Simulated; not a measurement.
**GdAl (P4/mmm, relaxed from a CsCl start): how the settings move a single-point run**

How sensitive is a single-point run of GdAl (P4/mmm, relaxed from a CsCl start) to its settings? A reference run comes first, then four runs with altered input.

Program: an electronic-structure code. Level of theory: reference: DFT PBE+U, scalar-relativistic, plane waves, PAW. These are calculated values, not measurements.

2 further runs of the same task are left out: 2 that didn't finish. Runs told in other sessions of the task aren't counted.

## Step 1: The starting structure

The structure is tetragonal, space group P4/mmm (No. 123). Conventional cell: a = 3.629 Å, b = 3.629 Å, c = 3.671 Å, α = 90.00°, β = 90.00°, γ = 90.00°. Around Gd (site symmetry 4/mmm) lie 8 Al at 3.15 Å. Al (site symmetry 4/mmm) has 8 Gd at 3.15 Å in its first shell of neighbours.

As a file:

```cif
data_structure
_symmetry_space_group_name_H-M 'P4/mmm'
_symmetry_Int_Tables_number 123
_cell_length_a 3.6286
_cell_length_b 3.6286
_cell_length_c 3.6710
_cell_angle_alpha 90.000
_cell_angle_beta 90.000
_cell_angle_gamma 90.000
_cell_volume 48.33
loop_
_atom_site_label
_atom_site_type_symbol
_atom_site_symmetry_multiplicity
_atom_site_Wyckoff_symbol
_atom_site_fract_x
_atom_site_fract_y
_atom_site_fract_z
_atom_site_occupancy
Gd1 Gd 1 a 0.00000 0.00000 0.00000 1
Al1 Al 1 d 0.50000 0.50000 0.50000 1
```

## Step 2: Reference

The input, input.yaml:

```yaml
crystal:
  lattice:
    - [3.6285856449, 0.0, 0.0]
    - [0.0, 3.6285856449, 0.0]
    - [0.0, 0.0, 7.3419619355]
  atoms:
    - { symbol: Gd, position: [0.0, 0.0, 0.0], spin: 7.95 }
    - { symbol: Al, position: [0.5, 0.5, 0.2499979899] }
    - { symbol: Gd, position: [0.0, 0.0, 0.5], spin: -7.95 }
    - { symbol: Al, position: [0.5, 0.5, 0.7500020101] }
basis:
  ecutwfc: 420
  ecutrho_ratio: 4
kpoints:
  mp_grid: { grid: [8, 8, 4] }
  band_path:
    path:
      - [[0.0, 0.0, 0.0], [0.0, 0.5, 0.0], [0.5, 0.5, 0.0], [0.0, 0.0, 0.0], [0.0, 0.0, 1.0], [0.0, 0.5, 1.0], [0.5, 0.5, 1.0], [0.0, 0.0, 1.0]]
      - [[0.0, 0.5, 0.0], [0.0, 0.5, 1.0]]
      - [[0.5, 0.5, 0.0], [0.5, 0.5, 1.0]]
    npoints: 14
hamiltonian:
  xc: pbe
  hubbard: { sites: [{ species: Gd, l: f, u_eff: 6.0 }] }
scf:
  occupations: { method: gaussian, width: 0.05 }
  lower_state_search: "off"
  n_extra_bands: 31
output:
  forces: true
  stress: true
  eigenvalues: true
  populations: true
  hubbard: { sites: [{ species: Gd, l: f }] }
  dos: { projected: true, de: 0.02, nscf_kmesh: { grid: [12, 12, 6] } }
  bader: true
  write_density: true
  write_potential: true
  elf: true
  volumetric_format: npy
magnetization:
  spin_polarized: true
checkpoint:
  read: start.run
  write: ck
  compress: false
  write_wavefunctions: false
  write_every: 100000
```

On the command line:

```sh
> dft run input.yaml --threads 2 --pin off --max-ram 2662MiB --backend cpu --events-out ev --progress --plain --runs-dir out
```

The main lines of its log:

```text
[...]
Basis set: ecut = 420 eV, 1849 PW (Γ), exchange–correlation on 50×50×100 points (8 copies of the dense FFT grid, shifted against one another)
[...]
Magnetic group: BNS 123.348 (UNI 1008), of the structure as read, at distance tolerance 4.6e-5 Å
k-points: 45 of 256
[...]
SCF iter   1: F=—  HF=-19740.745876 eV  |F-HF|=—  |Δ(HF+E_count)|=         —  Δρ=2.06e-7 (↑2.02e-7 ↓2.06e-7)  dr2=1.30e-10  dr2_m=1.75e-11  M=-0.000 μB ∫|m|=15.060 μB  β_m=0.30  ethr=1.76e-9  ⟨swp⟩=7.9  Hψ=42549  notcnv=0  defer=9
preconditioner: auto → Kerker (q_TF=auto, 2.374 Å⁻¹)  [metal: Δε(μ)=0.042 eV  Ē_g=17.187 eV  σ=0.050 eV  W_gap=0.44  n_scr=16 (ndim 8)  ℏωp=23.3 eV  f_vac=0.000  D(μ)=1.34/eV (n_scr^D=2)]
[...]
SCF iter   2: F=-19740.745878 eV  HF=-19740.745878 eV  |F-HF|=2.18e-11  |Δ(HF+E_count)|=   2.02e-6  Δρ=1.66e-7 (↑1.64e-7 ↓1.66e-7)  dr2=8.58e-11  dr2_m=1.16e-11  M=-0.000 μB ∫|m|=15.060 μB  ethr=1.00e-12  ⟨swp⟩=13.1  Hψ=22961  notcnv=0
[...]
SCF converged after 2 iterations
Magnetization: -0.0000 μB (21.0000 up, 21.0000 down)
[...]
Free energy (F): -19740.745878 eV
[...]
E sigma→0 (E₀):  -19740.745039 eV
[...]
Fermi energy:    11.073961 eV
[...]
  P = ⅓ Tr σ = -0.0034 GPa (-0.034 kbar)
[...]
```

It took 68 s on 2 threads of Arm Neoverse V2, shared host; peak memory 1.1 GiB.

## Step 3: A further run, with the input changed

The input, input.yaml:

```yaml
crystal:
  lattice:
    - [3.6285856449, 0.0, 0.0]
    - [0.0, 3.6285856449, 0.0]
    - [0.0, 0.0, 7.3419619355]
  atoms:
    - { symbol: Gd, position: [0.0, 0.0, 0.0], spin: 7.0 }
    - { symbol: Al, position: [0.5, 0.5, 0.2499979899] }
    - { symbol: Gd, position: [0.0, 0.0, 0.5], spin: -7.0 }
    - { symbol: Al, position: [0.5, 0.5, 0.7500020101] }
basis:
  ecutwfc: 420
  ecutrho_ratio: 4
kpoints:
  mp_grid: { grid: [8, 8, 4] }
hamiltonian:
  xc: pbe
  hubbard: { sites: [{ species: Gd, l: f, u_eff: 6.0 }] }
  pseudopotentials: { kind: nc }
scf:
  occupations: { method: gaussian, width: 0.05 }
output:
  forces: true
  stress: true
magnetization:
  spin_polarized: true
```

On the command line:

```sh
> dft run input.yaml --threads 2 --pin off --max-ram 2662MiB --backend cpu --events-out ev --progress --plain --runs-dir out
```

The program printed:

```text
Error: no pseudopotential record for Gd at <dir> Nothing was run.
  By this build's list the table `kind: nc`, `accuracy: standard` of `hamiltonian.pseudopotentials` has no Gd in this build's library.
Fix: take Gd from another table that serves this run, or name a record of your own for Gd alone.
  `kind`, and `accuracy` or `source` (`level` with this project's own files alone, `core` of norm-conserving files with no table named), under `hamiltonian.pseudopotentials` apply to every element of the deck. For PBE this build's library has files of Gd, which may not all serve this run, under
    kind: nc       accuracy: lanthanide_3plus (`lanthanide_3plus` for 3+ ions alone)
    kind: paw      source: dft, or accuracy: standard or stringent (the limits of `source: dft`: that key's Limitations)
  To change Gd alone, name a record of the deck's `kind` under `hamiltonian.pseudopotentials.paw`, as `Gd: <path>` (`python -m dft.pseudopotential add <file.upf> <file.paw>` makes one from a UPF file).
  `python` is the interpreter of the environment that holds the engine's wheel, or a checkout's `.venv/bin/python`.
```

Run time: 0.03 s. Hardware: 2 threads of Arm Neoverse V2, shared host; peak memory 0.065 GiB.

## Step 4: Reading the log

Nothing was computed: the input was turned down at the start. Its message: «no pseudopotential record for Gd at <dir> Nothing was run.»

## Step 5: Changing settings: symmetry.detect false, ecutwfc 22.0 Ry, lower_state_search left out

The input, input.yaml:

```yaml
crystal:
  lattice:
    - [3.6285856449, 0.0, 0.0]
    - [0.0, 3.6285856449, 0.0]
    - [0.0, 0.0, 7.3419619355]
  atoms:
    - { symbol: Gd, position: [0.0, 0.0, 0.0], spin: 7.0 }
    - { symbol: Al, position: [0.5, 0.5, 0.2499979899] }
    - { symbol: Gd, position: [0.0, 0.0, 0.5], spin: -7.0 }
    - { symbol: Al, position: [0.5, 0.5, 0.7500020101] }
  symmetry: { detect: false }
basis:
  ecutwfc: "22.0 Ry"
  ecutrho_ratio: 4
kpoints:
  mp_grid: { grid: [8, 8, 4] }
hamiltonian:
  xc: pbe
  hubbard: { sites: [{ species: Gd, l: f, u_eff: 6.0 }] }
scf:
  occupations: { method: gaussian, width: 0.05 }
output:
  forces: true
  stress: true
magnetization:
  spin_polarized: true
```

On the command line:

```sh
> dft run input.yaml --threads 2 --pin off --max-ram 2662MiB --backend cpu --events-out ev --progress --plain --runs-dir out
```

The program printed, cut to the lines that bear on the results:

```text
Warning: basis.ecutwfc = 299.325248705868 eV is below the records' recommended 420 eV, and the density's cutoff is lower with it unless basis.ecutrho_ratio is high enough to keep the records' density cutoff: compare with a run at a higher cutoff
Warning: basis.ecutrho_ratio = 4 (ecutrho = 1197.300994823472 eV) is below the records' recommended 1680 eV
Warning: RAYON_NUM_THREADS=2 ignored (pool sized by the plan → 2); use --threads N
Gd: projections on atomic orbitals take those of the free atom [Kr 4d10] 4f7 5s2 5p6 5d1 6s2, of charge +0.00 (hamiltonian.pseudopotentials.projection_atoms); the dataset's partial waves leave at most 2.5e-4 of an orbital's norm unspanned inside its sphere
Al: projections on atomic orbitals take those of the free atom [Ne] 3s2 3p1, of charge +0.00 (hamiltonian.pseudopotentials.projection_atoms); the dataset's partial waves leave at most 3.3e-8 of an orbital's norm unspanned inside its sphere
[...]
Pseudopotentials: kind: paw
Pseudopotential: Gd, paw, valence charge 18, recommended cutoff 420 eV (normal), Gd.paw
[...]
SCF converged after 9 iterations
Magnetization: -0.0000 μB (21.0000 up, 21.0000 down)
Absolute magnetization: 15.0560 μB (∫|ρ↑−ρ↓|, with the PAW one-centre terms)
Spin contamination: 7.2533 ħ² per cell (⟨S²⟩ above its minimum at these occupations)
Per-site moments (μB) at R_I (Å): [(7.222446034487144, 1.3013239451824403), (4.78853254750761e-7, 1.3013239451824403), (-7.222449225554784, 1.3013310290955835), (4.844957437675786e-7, 1.3013239451824403)]
Free energy (F): -19740.162472 eV
[...]
E sigma→0 (E₀):  -19740.161581 eV
Entropy (-TS):   -0.001781 eV (-0.445 meV/atom)
Fermi energy:    11.062747 eV
[...]
--- Forces (eV/Å), atoms counted from 1 ---
  atom   1  Gd     0.00000001     0.00000008    -0.00000010
  atom   2  Al     0.00000002    -0.00000002     0.00006359
  atom   3  Gd    -0.00000008     0.00000001     0.00000008
  atom   4  Al     0.00000001    -0.00000002    -0.00006361
[...]
--- Stress (GPa, compression-positive) ---
        0.105667       0.000000      -0.000000
        0.000000       0.105667      -0.000000
       -0.000000      -0.000000      -0.001918
  P = ⅓ Tr σ = 0.0698 GPa (0.698 kbar)
Occupation matrices written to <dir>
```

Wall time 37 s (2 threads of Arm Neoverse V2, shared host); peak memory 0.75 GiB.

Changing the use of symmetry, cutoff and search for lower states moves the energy by +145.9 meV/atom. The log warns that the cutoff is under what these potentials recommend, so the shift holds truncation error.

## Step 6: Changing settings: occupations.method tetrahedron, n_extra_bands 8, width left out, lower_state_search left out

The input, input.yaml:

```yaml
crystal:
  lattice:
    - [3.6285856449, 0.0, 0.0]
    - [0.0, 3.6285856449, 0.0]
    - [0.0, 0.0, 7.3419619355]
  atoms:
    - { symbol: Gd, position: [0.0, 0.0, 0.0], spin: 7.0 }
    - { symbol: Al, position: [0.5, 0.5, 0.2499979899] }
    - { symbol: Gd, position: [0.0, 0.0, 0.5], spin: -7.0 }
    - { symbol: Al, position: [0.5, 0.5, 0.7500020101] }
basis:
  ecutwfc: 420
  ecutrho_ratio: 4
kpoints:
  mp_grid: { grid: [8, 8, 4] }
hamiltonian:
  xc: pbe
  hubbard: { sites: [{ species: Gd, l: f, u_eff: 6.0 }] }
scf:
  occupations: { method: tetrahedron }
  n_extra_bands: 8
output:
  forces: true
  stress: true
  write_density: true
  write_potential: true
  elf: true
  volumetric_format: npy
magnetization:
  spin_polarized: true
```

On the command line:

```sh
> dft run input.yaml --threads 2 --pin off --max-ram 2662MiB --backend cpu --events-out ev --progress --plain --runs-dir out
```

The program printed, cut to the lines that bear on the results:

```text
Warning: output.forces, output.stress, relax.cell or npt_langevin: where a Kohn–Sham band that disperses or a degenerate level is filled in part under the method tetrahedron, the forces or the stress that this run publishes need not agree with its energy (scf.occupations.method in the [...]
Warning: RAYON_NUM_THREADS=2 ignored (pool sized by the plan → 2); use --threads N
Gd: projections on atomic orbitals take those of the free atom [Kr 4d10] 4f7 5s2 5p6 5d1 6s2, of charge +0.00 (hamiltonian.pseudopotentials.projection_atoms); the dataset's partial waves leave at most 2.5e-4 of an orbital's norm unspanned inside its sphere
Al: projections on atomic orbitals take those of the free atom [Ne] 3s2 3p1, of charge +0.00 (hamiltonian.pseudopotentials.projection_atoms); the dataset's partial waves leave at most 3.3e-8 of an orbital's norm unspanned inside its sphere
scf.n_extra_bands = 8 over 21 filled bands (N_el = 42.0): the run solves 29 bands
[...]
[... 2 set-up lines as earlier in the session ...]
Pseudopotential: Al, paw, valence charge 3, recommended cutoff 420 eV (normal), Al.paw
Functional definition: PBE
[...]
WARN: the translation (0, 0, 0.5) carries every atom to within crystal.symmetry.tolerance of an atom of its element with the starting moment reversed, but both spin channels are solved: site 1 translated lies 4.02e-6 (fractional; 2.95e-5 Å) from site 3 (counted from 0 in this solve's list [...]
SCF converged after 15 iterations
an eigenvalue changed by more than its tolerance at an iteration that met the thresholds in force, so the SCF went on 2 times: the last check found none over its tolerance
Magnetization: -0.0000 μB (21.0000 up, 21.0000 down)
Absolute magnetization: 15.0517 μB (∫|ρ↑−ρ↓|, with the PAW one-centre terms)
Spin contamination: 7.2389 ħ² per cell (⟨S²⟩ above its minimum at these occupations)
Per-site moments (μB) at R_I (Å): [(7.223797997833223, 1.3013239451824403), (1.1637280432158307e-6, 1.3013239451824403), (-7.223803098790748, 1.3013310290955835), (1.1637280429483244e-6, 1.3013239451824403)]
Free energy (F): -19740.740929 eV
[...]
E sigma→0 (E₀):  -19740.740929 eV
Entropy (-TS):   0.000040 eV (0.010 meV/atom)
Fermi energy:    11.089392 eV
[...]
--- Forces (eV/Å), atoms counted from 1 ---
  atom   1  Gd     0.00000000    -0.00000000     0.00000000
  atom   2  Al     0.00000000     0.00000000     0.00006856
  atom   3  Gd     0.00000000     0.00000000     0.00000000
  atom   4  Al     0.00000000     0.00000000    -0.00006856
[...]
--- Stress (GPa, compression-positive) ---
       -0.066162       0.000000       0.000000
        0.000000      -0.066162       0.000000
        0.000000       0.000000      -0.038244
  P = ⅓ Tr σ = -0.0569 GPa (-0.569 kbar)
--- Band table (eV; the first three rows and the last of 90) ---
[...]
Occupation matrices written to <dir>
```

It took 23 s on 2 threads of Arm Neoverse V2, shared host; peak memory 0.62 GiB.

Changing the smearing, band count and search for lower states moves the energy by +1.0 meV/atom (σ→0 values).

[end of part 1 of 2]
